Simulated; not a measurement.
# Se (omega type): how the settings move a relaxation

How sensitive is a relaxation of Se (omega type) to its settings? A reference run comes first, then two runs with altered input.

Method: reference: DFT, PBE, PAW with the program's default frozen-core files, scalar-relativistic.

## 1. The system as given

The structure is hexagonal, space group P6/mmm (No. 191). Conventional cell: a = 4.896 Å, b = 4.896 Å, c = 3.035 Å, α = 90.00°, β = 90.00°, γ = 120.00°. Around Se (site symmetry 6/mmm) lie 14 Se at 3.04 to 3.21 Å. Se (site symmetry -6m2) has 11 Se at 2.83 to 3.21 Å as nearest neighbours.

Coordinates:

```
CELL_PARAMETERS angstrom
4.89560 0.00000 0.00000
-2.44780 4.23972 0.00000
0.00000 0.00000 3.03527
ATOMIC_POSITIONS crystal
Se 0.00000 0.00000 0.00000
Se 0.33333 0.66667 0.50000
Se 0.66667 0.33333 0.50000
```

## 2. Baseline

input.yaml reads:

```yaml
crystal:
  lattice:
    - [4.8956016906, 0.0, 0.0]
    - [-2.4478008453, 4.2397154309, 0.0]
    - [0.0, 0.0, 3.0352730482]
  atoms:
    - { symbol: Se, position: [0.0, 0.0, 0.0] }
    - { symbol: Se, position: [0.3333333333, 0.6666666667, 0.5] }
    - { symbol: Se, position: [0.6666666667, 0.3333333333, 0.5] }
kpoints:
  mp_grid: { grid: [8, 8, 11] }
scf:
  occupations: { method: fermi_dirac, width: 0.08 }
hamiltonian:
  xc: pbe
  pseudopotentials: { kind: paw }
output:
  forces: true
  stress: true
  write_density: true
  write_potential: true
  elf: true
  volumetric_format: npy
relax:
  f_tol: 0.005
  max_steps: 40
  cell: {}
```

Launch:

```
> dft run input.yaml --threads 1 --pin off --max-ram 3072MiB --backend cpu --events-out ev --progress --plain --runs-dir out
```

Excerpt of the output:

```text
[...]
Basis set: ecut = 420 eV, 1205 PW (Γ), exchange–correlation on 72×72×48 points (8 copies of the dense FFT grid, shifted against one another)
[...]
k-points: 60 of 704
[...]
SCF iter   1: F=—  HF=-16405.372064 eV  |F-HF|=—  |Δ(HF+E_count)|=         —  Δρ=2.12e-3  dr2=3.19e-3  ethr=1.77e-3  ⟨swp⟩=5.5  Hψ=6855  notcnv=0
preconditioner: auto → Kerker (q_TF=auto, 2.607 Å⁻¹)  [metal: Δε(μ)=0.009 eV  Ē_g=10.076 eV  σ=0.080 eV  W_gap=0.03  n_scr=26 (ndim 8)  ℏωp=19.8 eV  f_vac=0.000  D(μ)=2.77/eV (n_scr^D=26)]
SCF iter   2: F=—  HF=-16405.372549 eV  |F-HF|=—  |Δ(HF+E_count)|=   4.85e-4  Δρ=1.37e-3  dr2=1.56e-3  ethr=6.65e-6  ⟨swp⟩=2.3  Hψ=3246  notcnv=0
[...]
relax step   1: F+E_penalty+E_count = -16405.37310109 eV  Δ(F+E_penalty+E_count) = +0.000e0 eV  max|allowed force component| = 2.776e-17 eV/Å  Δτ_max = 0.0000 Å  P = -0.869 GPa  Ω = 63.000 Å³  (7 SCF iters, dr2 threshold 1.00e-7 eV, accepted)
[...]
Basis set: ecut = 420 eV, 1181 PW (Γ), exchange–correlation on 72×72×48 points (8 copies of the dense FFT grid, shifted against one another)
[...]
relax step   2: F+E_penalty+E_count = -16405.37875719 eV  Δ(F+E_penalty+E_count) = -5.656e-3 eV  max|allowed force component| = 3.701e-17 eV/Å  Δτ_max = 0.0000 Å  P = +0.463 GPa  Ω = 61.726 Å³  energy of the carried Pulay correction = +8.855e-5 eV  (6 SCF iter
[...]
Basis set: ecut = 420 eV, 1191 PW (Γ), exchange–correlation on 72×72×48 points (8 copies of the dense FFT grid, shifted against one another)
[...]
relax step   3: F+E_penalty+E_count = -16405.38734461 eV  Δ(F+E_penalty+E_count) = -8.587e-3 eV  max|allowed force component| = 5.551e-17 eV/Å  Δτ_max = 0.0000 Å  P = +1.280 GPa  Ω = 60.961 Å³  energy of the carried Pulay correction = +1.389e-4 eV  (6 SCF iter
[...]
Basis set: ecut = 420 eV, 1179 PW (Γ), exchange–correlation on 72×72×48 points (8 copies of the dense FFT grid, shifted against one another)
[...]
relax step   4: F+E_penalty+E_count = -16405.40213998 eV  Δ(F+E_penalty+E_count) = -1.480e-2 eV  max|allowed force component| = 3.701e-17 eV/Å  Δτ_max = 0.0000 Å  P = +1.917 GPa  Ω = 60.399 Å³  energy of the carried Pulay correction = +1.738e-4 eV  (6 SCF iter
[...]
Basis set: ecut = 420 eV, 1155 PW (Γ), exchange–correlation on 72×72×48 points (8 copies of the dense FFT grid, shifted against one another)
[...]
relax step   5: F+E_penalty+E_count = -16405.41905965 eV  Δ(F+E_penalty+E_count) = -1.692e-2 eV  max|allowed force component| = 2.776e-17 eV/Å  Δτ_max = 0.0000 Å  P = +1.894 GPa  Ω = 60.417 Å³  energy of the carried Pulay correction = +1.667e-4 eV  (6 SCF iter
[...]
SCF iter   7: F=-16405.528409 eV  HF=-16405.528409 eV  |F-HF|=7.28e-12  |Δ(HF+E_count)|=  1.82e-11  Δρ=9.85e-8  dr2=8.51e-12  ethr=1.00e-12  ⟨swp⟩=5.3  Hψ=7916  notcnv=0
[...]
relax step  10: F+E_penalty+E_count = -16405.52840866 eV  Δ(F+E_penalty+E_count) = +1.149e-4 eV  max|allowed force component| = 1.850e-17 eV/Å  Δτ_max = 0.0000 Å  P = +0.006 GPa  Ω = 63.110 Å³  stress off target by 9.81e-3 GPa  SCF on the basis re-selected at 
[...]
SCF converged after 7 iterations
Free energy (F): -16405.528409 eV
[...]
E sigma→0 (E₀):  -16405.502860 eV
[...]
Fermi energy:    10.515125 eV
[...]
  P = ⅓ Tr σ = 0.0065 GPa (0.065 kbar)
[...]
--- Relaxed structure (9 steps of the walk, 8 accepted, 1 SCFs on fresh bases) ---
[...]
```

Run time: 71 s. Hardware: 1 thread of Arm Neoverse V1, shared host; peak memory 0.39 GiB.

## 3. Changing settings: xc r2scan, xc_grid 1

input.yaml, as its differences from that of step 2:

```diff
@@ -14,3 +14,3 @@
 hamiltonian:
-  xc: pbe
+  xc: r2scan
   pseudopotentials: { kind: paw }
@@ -27 +27,3 @@
   cell: {}
+basis:
+  xc_grid: 1
```

Launch:

```
> dft run input.yaml --threads 1 --pin off --max-ram 3072MiB --backend cpu --events-out ev --progress --plain --runs-dir out
```

The log of the run, shortened:

```text
[...]
Pseudopotentials: kind: paw
Pseudopotential: Se, paw, valence charge 16, recommended cutoff 500 eV (meta_gga)
Functional definition: r2SCAN
[...]
Crystal: 3 atoms, lattice volume = 63.000 Å³
Basis set: ecut = 500 eV, 1601 PW (Γ)
Bands: 29, of which v1, the nominal top of the filled ones, is band 24 counted from 1 (23 counted from 0)
Symmetry: 24 space group operations
Space group: P6/mmm (ITA 191), of the structure as read, at distance tolerance 4.0e-5 Å
k-points: 60 of 704
[...]
SCF iter   1: F=—  HF=-16432.055972 eV  |F-HF|=—  |Δ(HF+E_count)|=         —  Δρ=3.05e-3  dr2=5.03e-3  dr2_τ=3.60e-3  ethr=1.77e-3  ⟨swp⟩=5.2  Hψ=6703  notcnv=0
[...]
relax step   1: F+E_penalty+E_count = -16432.07724441 eV  Δ(F+E_penalty+E_count) = +0.000e0 eV  max|allowed force component| = 3.701e-17 eV/Å  Δτ_max = 0.0000 Å  P = -1.035 GPa  Ω = 63.000 Å³  (7 SCF iters, dr2 threshold 1.00e-7 eV, accepted)
[...]
relax step   5: F+E_penalty+E_count = -16432.16738919 eV  Δ(F+E_penalty+E_count) = -3.985e-2 eV  max|allowed force component| = 3.701e-17 eV/Å  Δτ_max = 0.0000 Å  P = +3.639 GPa  Ω = 59.130 Å³  energy of the carried Pulay correction = +1.207e-4 eV  (6 SCF iters, dr2 threshold 3.00e-7 eV, accepted)
[...]
relax step  19: F+E_penalty+E_count = -16432.46802196 eV  Δ(F+E_penalty+E_count) = -3.555e-5 eV  max|allowed force component| = 1.079e-17 eV/Å  Δτ_max = 0.0000 Å  P = +0.003 GPa  Ω = 77.040 Å³  stress off target by 8.13e-3 GPa  SCF on the basis re-selected at this cell (its energy is not [...]
SCF converged after 5 iterations
Free energy (F): -16432.468022 eV
[...]
E sigma→0 (E₀):  -16432.442796 eV
Entropy (-TS):   -0.050451 eV (-16.817 meV/atom)
Fermi energy:    6.821577 eV
[...]
--- Forces (eV/Å), atoms counted from 1 ---
  atom   1  Se    -0.00000000     0.00000000     0.00000000
  atom   2  Se    -0.00000000    -0.00000000    -0.00000000
  atom   3  Se    -0.00000000     0.00000000     0.00000000
[...]
--- Stress (GPa, compression-positive) ---
        0.008130      -0.000000       0.000000
       -0.000000       0.008130      -0.000000
        0.000000      -0.000000      -0.008049
  P = ⅓ Tr σ = 0.0027 GPa (0.027 kbar)
--- Band table (eV; the first three rows and the last of 60) ---
[...]
--- Relaxed structure (17 steps of the walk, 16 accepted, 2 SCFs on fresh bases) ---
  F+E_penalty+E_count = -16432.46802196 eV   max|allowed force component| = 1.079e-17 eV/Å   (the final SCF, on the basis selected at the relaxed cell)
  cell:  # Å, volume = 77.0397 Å³
    - [6.0216728833625615, 1.1897129359478576e-33, 0.0]
    - [-3.0108364416812807, 5.214921690271868, 0.0]
    - [0.0, 0.0, 2.453294228244549]
  atoms:
    - { symbol: Se, position: [1.958322397501074e-34, 1.998819556710863e-34, 0.0] }
    - { symbol: Se, position: [0.33333333333333337, 0.6666666666666667, 0.5] }
    - { symbol: Se, position: [0.6666666666666666, 0.33333333333333337, 0.5] }
```

Run time: 4.9 min. Hardware: 1 thread of Arm Neoverse V1, shared host; peak memory 0.43 GiB.

A change of functional puts the total energy on another scale; the final volume goes from 63.11 to 77.04 Å³. The numerical grids changed too. Cost: 127 SCF cycles against 65, 4.9 min against 71 s.

## 4. Again, with scf.algorithm direct_min

input.yaml, as its differences from that of step 2:

```diff
@@ -13,2 +13,3 @@
   occupations: { method: fermi_dirac, width: 0.08 }
+  algorithm: direct_min
 hamiltonian:
@@ -19,6 +20,2 @@
   stress: true
-  write_density: true
-  write_potential: true
-  elf: true
-  volumetric_format: npy
 relax:
```

Launch:

```
> dft run input.yaml --threads 1 --pin off --max-ram 3072MiB --backend cpu --events-out ev --progress --plain --runs-dir out
```

The log of the run, shortened:

```text
[...]
Pseudopotentials: kind: paw
Pseudopotential: Se, paw, valence charge 16, recommended cutoff 420 eV (normal)
Functional definition: PBE
[...]
Crystal: 3 atoms, lattice volume = 63.000 Å³
Basis set: ecut = 420 eV, 1205 PW (Γ), exchange–correlation on 72×72×48 points (8 copies of the dense FFT grid, shifted against one another)
Bands: 29, of which v1, the nominal top of the filled ones, is band 24 counted from 1 (23 counted from 0)
Symmetry: 24 space group operations
Space group: P6/mmm (ITA 191), of the structure as read, at distance tolerance 4.0e-5 Å
k-points: 60 of 704
[...]
SCF iter   1: F=—  HF=-16405.371260 eV  |F-HF|=—  |Δ(HF+E_count)|=         —  Δρ=2.15e-3  dr2=3.34e-3  ethr=1.77e-3  ⟨swp⟩=7.8  Hψ=6436  notcnv=0
[...]
  atom   2  Se    -0.00000000     0.00000000     0.00000000
  atom   3  Se    -0.00000000    -0.00000000     0.00000000
[...]
--- Stress (GPa, compression-positive) ---
        0.012302      -0.000000       0.000000
       -0.000000       0.012302       0.000000
        0.000000       0.000000       0.007708
  P = ⅓ Tr σ = 0.0108 GPa (0.108 kbar)
--- Band table (eV; the first three rows and the last of 60) ---
[...]
--- Relaxed structure (9 steps of the walk, 8 accepted, 1 SCFs on fresh bases) ---
  F+E_penalty+E_count = -16405.52840872 eV   max|allowed force component| = 3.701e-17 eV/Å   (the final SCF, on the basis selected at the relaxed cell)
  cell:  # Å, volume = 63.1074 Å³
    - [5.201437587260624, -2.5670154634559577e-34, 0.0]
    - [-2.600718793630312, 4.504577086766939, 0.0]
    - [0.0, 0.0, 2.6934142559921295]
  atoms:
    - { symbol: Se, position: [-4.5102772156810226e-35, -1.2618312451124026e-35, 0.0] }
    - { symbol: Se, position: [0.33333333333333337, 0.6666666666666667, 0.5] }
    - { symbol: Se, position: [0.6666666666666667, 0.33333333333333337, 0.5] }
```

Wall time 3.2 min (1 thread of Arm Neoverse V1, shared host); peak memory 0.53 GiB.

With the changed solver the energy agrees within 0.5 meV/atom.

## 5. All runs together

```
                        run     ending   energy change  pressure (GPa)  gap (eV)  force (eV/Å)  cycles               time
                  reference  converged               0             0.0      0.00          0.00      65  71 s (other work)
    1: xc r2scan, xc_grid 1  converged  not comparable             0.0      0.00          0.00     127            4.9 min
2: scf.algorithm direct_min  converged    0.0 meV/atom             0.0      0.00          0.00      42            3.2 min
```

Times don't compare one to one where runs were asked for different outputs or read a saved state (see the inputs); cycles count all SCF loops of a run, searches for a lower state included, where those made up much of it.

**Reading.** Among the runs that keep the physical model, none moves the energy noticeably.
